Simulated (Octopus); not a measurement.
# SiHCl2O (SMILES [O][SiH](Cl)Cl): a chain of runs, part 2 of 2

Octopus 16.4. Earlier steps stand in the parts before.

**3. Energy and gradient at UPBEsol (scalar, in the pseudopotentials, pseudodojo_pbesol potentials, box margin 5 angstrom, extra states 0, grid spacing 0.172 angstrom, mix field default) (run 5)**

Contents of geometry.xyz:

```xyz
5

O      0.082140    -0.704280     1.525360
Si     0.074340    -0.025280     0.023160
Cl    -0.533660     1.909320     0.069060
Cl    -1.122060    -1.041380    -1.261540
H      1.499240    -0.138380    -0.356040
```

On the command line:

```sh
OMP_NUM_THREADS=1 octopus > gs.log
```

The program printed:

```text
Version                : 16.4
************************** Calculation Mode **************************
Input: [CalculationMode = gs]
Input: [SpinComponents = polarized]
******************************* Space ********************************
Octopus will run in 3 dimension(s).
Octopus will treat the system as periodic in 0 dimension(s).
Input: [AllElectronType = no]
Input: [PseudopotentialSet = pseudodojo_pbesol]
Reading Coordinates from geometry.xyz
****************************** Species *******************************
  Species 'O'
    type             : pseudopotential
    file format      : UPF2
    valence charge   : 6.0
    atomic number    :   8
    form on file     : kleinman-bylander
    lmax             : 2
    llocal           : -1
    projectors per l : 2
    total projectors : 6
    application form : kleinman-bylander
    orbitals         :  4
    bound orbitals   :  4
  Species 'Si'
    type             : pseudopotential
    file format      : UPF2
    valence charge   : 4.0
    atomic number    :  14
    form on file     : kleinman-bylander
    lmax             : 2
    llocal           : -1
    projectors per l : 2
    total projectors : 6
    application form : kleinman-bylander
    orbitals         :  4
    bound orbitals   :  4
  Species 'Cl'
    type             : pseudopotential
    file format      : UPF2
    valence charge   : 7.0
    atomic number    :  17
    form on file     : kleinman-bylander
    lmax             : 2
    llocal           : -1
    projectors per l : 2
    total projectors : 6
    application form : kleinman-bylander
    orbitals         :  4
    bound orbitals   :  4
  Species 'H'
    type             : pseudopotential
    file format      : UPF2
    valence charge   : 1.0
    atomic number    :   1
    form on file     : kleinman-bylander
    lmax             : 1
    llocal           : -1
    projectors per l : 2
    total projectors : 4
    application form : kleinman-bylander
    orbitals         :  1
    bound orbitals   :  1
***************************** Symmetries *****************************
Symmetry elements : (sigma)
Symmetry group    : Cs
Input: [CurvMethod = curv_affine]
Input: [DerivativesStencil = stencil_star]
Input: [SmearingFunction = semiconducting]
Input: [SymmetrizeDensity = no]
******************************* States *******************************
Total electronic charge  =       25.000
Number of states         =       13
States block-size        =        4
************************** Parallelization ***************************
Info: Octopus will run in *serial*
******************************** Grid ********************************
Simulation Box:
  Type = minimum
  Radius  [A] =   5.000
Main mesh:
  Spacing [A] = ( 0.172, 0.172, 0.172)    volume/point [A^3] =      0.00509
  # inner mesh =     198171
  # total mesh =     261537
  Grid Cutoff [eV] =  1271.059107    Grid Cutoff [Ry] =    93.421129
Input: [StatesPack = yes]
Input: [StatesOrthogonalization = cholesky_serial]
Info: the XCFunctional has been selected to match the pseudopotentials
      used in the calculation.
**************************** Theory Level ****************************
Input: [TheoryLevel = kohn_sham]
Exchange-correlation:
  Exchange
    Perdew, Burke & Ernzerhof SOL (GGA)
  Correlation
    Perdew, Burke & Ernzerhof SOL (GGA)
****************************** Hartree *******************************
Input: [DressedOrbitals = no]
The chosen Poisson solver is 'interpolating scaling functions'
Input: [FilterPotentials = filter_TS]
Info: Pseudopotential for O
  Radii for localized parts:
    local part     =  1.2 A
    non-local part =  1.1 A
    orbitals       =  3.8 A
Info: Pseudopotential for Si
  Radii for localized parts:
    local part     =  1.2 A
    non-local part =  1.5 A
    orbitals       =  5.8 A
Info: Pseudopotential for Cl
  Radii for localized parts:
    local part     =  1.2 A
    non-local part =  1.4 A
    orbitals       =  4.2 A
Info: Pseudopotential for H
  Radii for localized parts:
    local part     =  1.0 A
    non-local part =  0.8 A
    orbitals       =  4.6 A
Input: [RelativisticCorrection = non_relativistic]
Input: [DFTULevel = dft_u_none]
Input: [MagneticConstrain = 0]
****************** Approximate memory requirements *******************
Mesh
  global  :       2.0 MiB
  local   :       8.0 MiB
  total   :      10.0 MiB
States
  real    :      51.9 MiB (par_kpoints + par_states + par_domains)
  complex :     103.8 MiB (par_kpoints + par_states + par_domains)
Info: Generating external potential
      done.
Input: [InteractionTiming = timing_exact]
Info: Octopus initialization completed.
Info: Starting calculation mode.
Info: Allocating ground state wave-functions
      Block       1 contains       4 states:       1 -       4
      Block       2 contains       4 states:       5 -       8
      Block       3 contains       4 states:       9 -      12
      Block       4 contains       1 states:      13 -      13
Info: Ground-state allocation done.
Info: Could not find 'restart/gs' directory for restart.
Info: No restart information will be read.
** Warning:
**   Unable to read wavefunctions.
**   Starting from scratch!
**************************** Eigensolver *****************************
Input: [Eigensolver = cg]
Input: [Preconditioner = pre_filter]
Input: [PreconditionerFilterFactor = 0.5000]
Input: [SubspaceDiagonalization = standard]
Input: [MixField = potential] (what to mix during SCF cycles)
Input: [MixingScheme = broyden]
Info: Mixing uses    4 steps and restarts after   20 steps.
Input: [LCAOStart = lcao_states]
Input: [LCAOScaleFactor = 1.000]
Input: [LCAOMaximumOrbitalRadius = 10.58 A]
Info: Double-precision storage for    10 extra orbitals will be allocated.
Input: [GuessMagnetDensity = ferromagnetic]
Info: Unnormalized total charge =     25.017491
Info: Renormalized total charge =     25.000000
Total Magnetic Moment:
 mz =   7.013120
Local Magnetic Moments (sphere radius [A] =   0.739):
 Ion                    mz
   1         O       1.385635
   2        Si       0.218987
   3        Cl       0.344592
   4        Cl       0.347332
   5         H       0.525567
Info: Setting up Hamiltonian.
Info: Performing initial LCAO calculation with     17 orbitals.
Info: Getting Hamiltonian matrix elements.
Eigenvalues [eV]
 #st  Spin   Eigenvalue      Occupation
   1   up   -28.447615       1.000000
   1   dn   -25.244464       1.000000
   2   up   -23.050514       1.000000
   2   dn   -21.890423       1.000000
   3   up   -22.473701       1.000000
   3   dn   -21.392882       1.000000
   4   up   -15.404259       1.000000
   4   dn   -13.105984       1.000000
   5   up   -13.210219       1.000000
   5   dn   -10.785924       1.000000
   6   up   -12.904731       1.000000
   6   dn   -10.706762       1.000000
   7   up   -12.852481       1.000000
   7   dn   -10.252753       1.000000
   8   up   -11.284411       1.000000
   8   dn    -9.222396       1.000000
   9   up   -11.208155       1.000000
   9   dn    -9.188140       1.000000
  10   up   -10.134150       1.000000
  10   dn    -8.873935       1.000000
  11   up    -9.803667       1.000000
  11   dn    -8.702040       1.000000
  12   up    -9.738174       1.000000
  12   dn    -8.473825       1.000000
  13   up    -9.498672       1.000000
  13   dn    -7.219287       0.000000
Info: Ground-state restart information will be written to 'restart/gs'.
Info: SCF using real wavefunctions.
Info: Starting SCF iteration.
*********************** SCF CYCLE ITER #    1 ************************
 etot  = -1.56513445E+03 abs_ev   =  6.34E+00 rel_ev   =  1.79E-02
 ediff =        5.75E+01 abs_dens =  6.13E+00 rel_dens =  2.45E-01
Converged eigenvectors: 0
#  State  Spin  Eigenvalue [eV]  Occupation    Error
      1    up      -28.633916    1.000000   ( 2.8E-02)
      1    dn      -25.420389    1.000000   ( 2.9E-02)
      2    up      -23.207120    1.000000   ( 3.4E-02)
      3    up      -22.606955    1.000000   ( 3.6E-02)
      2    dn      -22.020836    1.000000   ( 3.1E-02)
      3    dn      -21.507050    1.000000   ( 3.3E-02)
      4    up      -15.885495    1.000000   ( 7.3E-02)
      5    up      -13.745143    1.000000   ( 6.1E-02)
  [output of 8 eigenvalues skipped: maximum error = 6.5E-02]
     10    up      -10.373242    1.000000   ( 3.9E-02)
     11    up      -10.095461    1.000000   ( 3.9E-02)
     12    up       -9.890412    1.000000   ( 2.4E-02)
     13    up       -9.593523    1.000000   ( 2.6E-02)
      8    dn       -9.527039    1.000000   ( 4.3E-02)
      9    dn       -9.427279    1.000000   ( 3.7E-02)
     10    dn       -9.033791    1.000000   ( 3.1E-02)
     11    dn       -8.818990    1.000000   ( 2.8E-02)
     12    dn       -8.521835    1.000000   ( 1.6E-02)
     13    dn       -7.760856    0.000000   ( 5.9E-02)
                                                                  ^
Total Magnetic Moment:
 mz =   1.000000
Local Magnetic Moments (sphere radius [A] =   0.739):
 Ion                    mz
   1         O       0.249539
   2        Si       0.016162
   3        Cl       0.042685
   4        Cl       0.043105
   5         H       0.342719
*********************** SCF CYCLE ITER #    2 ************************
 etot  = -1.46596422E+03 abs_ev   =  2.75E+01 rel_ev   =  8.43E-02
 ediff =        3.64E+00 abs_dens =  2.91E+00 rel_dens =  1.17E-01
Converged eigenvectors: 0
#  State  Spin  Eigenvalue [eV]  Occupation    Error
      1    dn      -23.636396    1.000000   ( 3.5E-02)
      1    up      -22.925958    1.000000   ( 4.1E-02)
      2    dn      -22.563227    1.000000   ( 2.0E-02)
      3    dn      -22.292381    1.000000   ( 7.3E-03)
      2    up      -21.929017    1.000000   ( 5.8E-03)
      3    up      -21.889344    1.000000   ( 4.0E-02)
      4    up      -14.502821    1.000000   ( 6.6E-02)
      4    dn      -14.502063    1.000000   ( 3.3E-02)
  [output of 8 eigenvalues skipped: maximum error = 1.7E-01]
      8    up       -9.613283    1.000000   ( 6.6E-02)
     10    dn       -9.392895    1.000000   ( 3.2E-02)
      9    up       -9.332543    1.000000   ( 8.8E-02)
     10    up       -8.985892    1.000000   ( 1.9E-02)
     11    dn       -8.849367    1.000000   ( 5.1E-02)
     11    up       -8.122709    1.000000   ( 5.0E-02)
     12    dn       -7.526373    1.000000   ( 1.7E-02)
     13    dn       -7.274408    1.000000   ( 1.6E-02)
     12    up       -6.618436    1.000000   ( 7.8E-02)
     13    up       -6.469995    0.000000   ( 4.0E-02)
                                                                    ^
Total Magnetic Moment:
 mz =  -1.000000
Local Magnetic Moments (sphere radius [A] =   0.739):
 Ion                    mz
   1         O      -0.525781
   2        Si      -0.017995
   3        Cl      -0.014907
   4        Cl      -0.015335
   5         H       0.056358
[eigenvalue tables of the cycles between left out]
*********************** SCF CYCLE ITER #    3 ************************
 etot  = -1.47478227E+03 abs_ev   =  1.34E+00 rel_ev   =  4.08E-03
 ediff =        3.24E-01 abs_dens =  6.55E-01 rel_dens =  2.62E-02
*********************** SCF CYCLE ITER #    4 ************************
 etot  = -1.48248384E+03 abs_ev   =  2.59E+00 rel_ev   =  7.96E-03
 ediff =        2.83E-01 abs_dens =  8.23E-01 rel_dens =  3.29E-02
*********************** SCF CYCLE ITER #    5 ************************
 etot  = -1.47653313E+03 abs_ev   =  3.04E+00 rel_ev   =  9.42E-03
 ediff =        2.19E-01 abs_dens =  2.38E-01 rel_dens =  9.52E-03
*********************** SCF CYCLE ITER #    6 ************************
 etot  = -1.47033407E+03 abs_ev   =  1.79E+00 rel_ev   =  5.57E-03
 ediff =        2.28E-01 abs_dens =  8.32E-01 rel_dens =  3.33E-02
*********************** SCF CYCLE ITER #    7 ************************
 etot  = -1.46954071E+03 abs_ev   =  5.10E-01 rel_ev   =  1.59E-03
 ediff =        2.92E-02 abs_dens =  2.58E-01 rel_dens =  1.03E-02
*********************** SCF CYCLE ITER #    8 ************************
 etot  = -1.47055536E+03 abs_ev   =  2.73E-01 rel_ev   =  8.49E-04
 ediff =        3.73E-02 abs_dens =  6.72E-01 rel_dens =  2.69E-02
*********************** SCF CYCLE ITER #    9 ************************
 etot  = -1.47206868E+03 abs_ev   =  1.87E-03 rel_ev   =  5.83E-06
 ediff =        5.56E-02 abs_dens =  3.20E-01 rel_dens =  1.28E-02
*********************** SCF CYCLE ITER #   10 ************************
 etot  = -1.47245654E+03 abs_ev   =  1.17E-01 rel_ev   =  3.64E-04
 ediff =        1.43E-02 abs_dens =  9.73E-02 rel_dens =  3.89E-03
*********************** SCF CYCLE ITER #   11 ************************
 etot  = -1.47143399E+03 abs_ev   =  2.05E-01 rel_ev   =  6.38E-04
 ediff =        3.76E-02 abs_dens =  3.72E-01 rel_dens =  1.49E-02
*********************** SCF CYCLE ITER #   12 ************************
 etot  = -1.47148707E+03 abs_ev   =  3.82E-01 rel_ev   =  1.19E-03
 ediff =        1.95E-03 abs_dens =  1.12E-01 rel_dens =  4.49E-03
[... 23 further cycles ...]
*********************** SCF CYCLE ITER #   36 ************************
 etot  = -1.47071926E+03 abs_ev   =  4.11E-04 rel_ev   =  1.28E-06
 ediff =        1.33E-06 abs_dens =  1.15E-03 rel_dens =  4.61E-05
*********************** SCF CYCLE ITER #   37 ************************
 etot  = -1.47071715E+03 abs_ev   =  8.45E-04 rel_ev   =  2.63E-06
 ediff =        7.76E-05 abs_dens =  5.46E-04 rel_dens =  2.18E-05
*********************** SCF CYCLE ITER #   38 ************************
 etot  = -1.47071683E+03 abs_ev   =  1.81E-04 rel_ev   =  5.64E-07
 ediff =        1.19E-05 abs_dens =  1.62E-03 rel_dens =  6.47E-05
*********************** SCF CYCLE ITER #   39 ************************
 etot  = -1.47071724E+03 abs_ev   =  6.04E-05 rel_ev   =  1.88E-07
 ediff =        1.51E-05 abs_dens =  3.08E-04 rel_dens =  1.23E-05
*********************** SCF CYCLE ITER #   40 ************************
 etot  = -1.47071727E+03 abs_ev   =  2.72E-06 rel_ev   =  8.48E-09
 ediff =        1.30E-06 abs_dens =  6.08E-04 rel_dens =  2.43E-05
*********************** SCF CYCLE ITER #   41 ************************
 etot  = -1.47071714E+03 abs_ev   =  1.11E-05 rel_ev   =  3.46E-08
 ediff =        4.94E-06 abs_dens =  7.77E-04 rel_dens =  3.11E-05
*********************** SCF CYCLE ITER #   42 ************************
 etot  = -1.47071717E+03 abs_ev   =  2.90E-05 rel_ev   =  9.03E-08
 ediff =        1.03E-06 abs_dens =  1.63E-04 rel_dens =  6.53E-06
*********************** SCF CYCLE ITER #   43 ************************
 etot  = -1.47071717E+03 abs_ev   =  5.77E-07 rel_ev   =  1.80E-09
 ediff =        1.14E-07 abs_dens =  6.70E-06 rel_dens =  2.68E-07
*********************** SCF CYCLE ITER #   44 ************************
 etot  = -1.47071716E+03 abs_ev   =  7.36E-07 rel_ev   =  2.29E-09
 ediff =        3.38E-07 abs_dens =  3.66E-05 rel_dens =  1.47E-06
*********************** SCF CYCLE ITER #   45 ************************
 etot  = -1.47071721E+03 abs_ev   =  7.85E-06 rel_ev   =  2.45E-08
 ediff =        1.78E-06 abs_dens =  9.20E-05 rel_dens =  3.68E-06
*********************** SCF CYCLE ITER #   46 ************************
 etot  = -1.47071724E+03 abs_ev   =  1.16E-05 rel_ev   =  3.62E-08
 ediff =        1.24E-06 abs_dens =  1.56E-05 rel_dens =  6.26E-07
Converged eigenvectors: 0
#  State  Spin  Eigenvalue [eV]  Occupation    Error
      1    dn      -25.026662    1.000000   ( 1.2E-06)
      1    up      -23.717620    1.000000   ( 2.5E-07)
      2    dn      -21.700541    1.000000   ( 6.3E-07)
      2    up      -21.618372    1.000000   ( 1.3E-06)
      3    dn      -21.134523    1.000000   ( 3.0E-07)
      3    up      -21.112176    1.000000   ( 1.4E-07)
      4    dn      -13.710570    1.000000   ( 1.4E-07)
      4    up      -13.512548    1.000000   ( 2.4E-07)
  [output of 8 eigenvalues skipped: maximum error = 9.2E-07]
      8    up       -8.926544    1.000000   ( 8.0E-07)
     10    dn       -8.907281    1.000000   ( 5.1E-07)
      9    up       -8.784669    1.000000   ( 6.7E-07)
     11    dn       -8.523846    1.000000   ( 5.0E-07)
     12    dn       -8.476220    1.000000   ( 1.2E-07)
     10    up       -8.416313    1.000000   ( 3.9E-07)
     11    up       -8.405413    1.000000   ( 1.4E-07)
     13    dn       -8.050304    1.000000   ( 2.2E-07)
     12    up       -7.714313    1.000000   ( 3.8E-07)
     13    up       -7.203741    0.000000   ( 4.8E-07)
                                                                   ^
Total Magnetic Moment:
 mz =  -1.000000
Local Magnetic Moments (sphere radius [A] =   0.739):
 Ion                    mz
   1         O      -0.619066
   2        Si       0.001401
   3        Cl      -0.006606
   4        Cl      -0.008971
   5         H      -0.071785
*********************** SCF CYCLE ITER #   47 ************************
 etot  = -1.47071730E+03 abs_ev   =  2.13E-05 rel_ev   =  6.66E-08
 ediff =        2.07E-06 abs_dens =  2.07E-05 rel_dens =  8.27E-07
Converged eigenvectors: 0
#  State  Spin  Eigenvalue [eV]  Occupation    Error
      1    dn      -25.026664    1.000000   ( 1.2E-06)
      1    up      -23.717620    1.000000   ( 2.8E-07)
      2    dn      -21.700544    1.000000   ( 1.8E-06)
      2    up      -21.618375    1.000000   ( 2.7E-06)
      3    dn      -21.134523    1.000000   ( 4.1E-07)
      3    up      -21.112176    1.000000   ( 5.4E-07)
      4    dn      -13.710569    1.000000   ( 6.1E-07)
      4    up      -13.512548    1.000000   ( 6.2E-07)
  [output of 8 eigenvalues skipped: maximum error = 1.7E-06]
      8    up       -8.926546    1.000000   ( 2.1E-06)
     10    dn       -8.907284    1.000000   ( 1.5E-06)
      9    up       -8.784672    1.000000   ( 1.9E-06)
     11    dn       -8.523850    1.000000   ( 1.0E-06)
     12    dn       -8.476217    1.000000   ( 3.3E-07)
     10    up       -8.416321    1.000000   ( 9.5E-07)
     11    up       -8.405404    1.000000   ( 5.6E-07)
     13    dn       -8.050306    1.000000   ( 4.9E-07)
     12    up       -7.714314    1.000000   ( 2.9E-07)
     13    up       -7.203738    0.000000   ( 4.9E-07)
                                                                   ^
Total Magnetic Moment:
 mz =  -1.000000
Local Magnetic Moments (sphere radius [A] =   0.739):
 Ion                    mz
   1         O      -0.619067
   2        Si       0.001401
   3        Cl      -0.006607
   4        Cl      -0.008970
   5         H      -0.071785
Info: SCF converged in   47 iterations
** Warning:
**   Some of the states are not fully converged!
Info: Number of matrix-vector products:      22628
Octopus emitted 2 warnings.
```

Wall time 5.6 min (1 thread of Intel Xeon Platinum 8375C at 2.90GHz (Ice Lake), shared host); peak memory 0.26 GiB.

**4. Summary of results**

What follows sums up all 2 parts.

| quantity | value |
| --- | --- |
| run 4, UPBEsol: total energy | -54.05977 Eh |
| run 4, UPBEsol: dipole moment | 1.41 D |
| run 4, UPBEsol: HOMO energy (highest over α and β) | -7.73 eV |
| run 5, UPBEsol: total energy | -54.04786 Eh |
| run 5, UPBEsol: dipole moment | 1.40 D |
| run 5, UPBEsol: HOMO energy (highest over α and β) | -7.71 eV |
